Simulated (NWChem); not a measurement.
```
               SMILES    formula  geometry optimised at
-  ------------------  ---------  ---------------------
A              CCCCCl     C4H9Cl          PBE0/def2-SVP
B                CCCN      C3H9N          PBE0/def2-SVP
C   C[S][Al]([F])[Cl]  CH3AlClFS          PBE0/def2-SVP
D  [OH][Ga]([OH])[OH]     GaH3O3          PBE0/def2-SVP
```

Rank by dipole moment, lowest first, as NWChem gives it at B3LYP/3-21G. Flexible species stand in one conformer each, which need not be the lowest.

D (0.00 D), B (1.43 D), A (2.32 D), C (2.73 D)
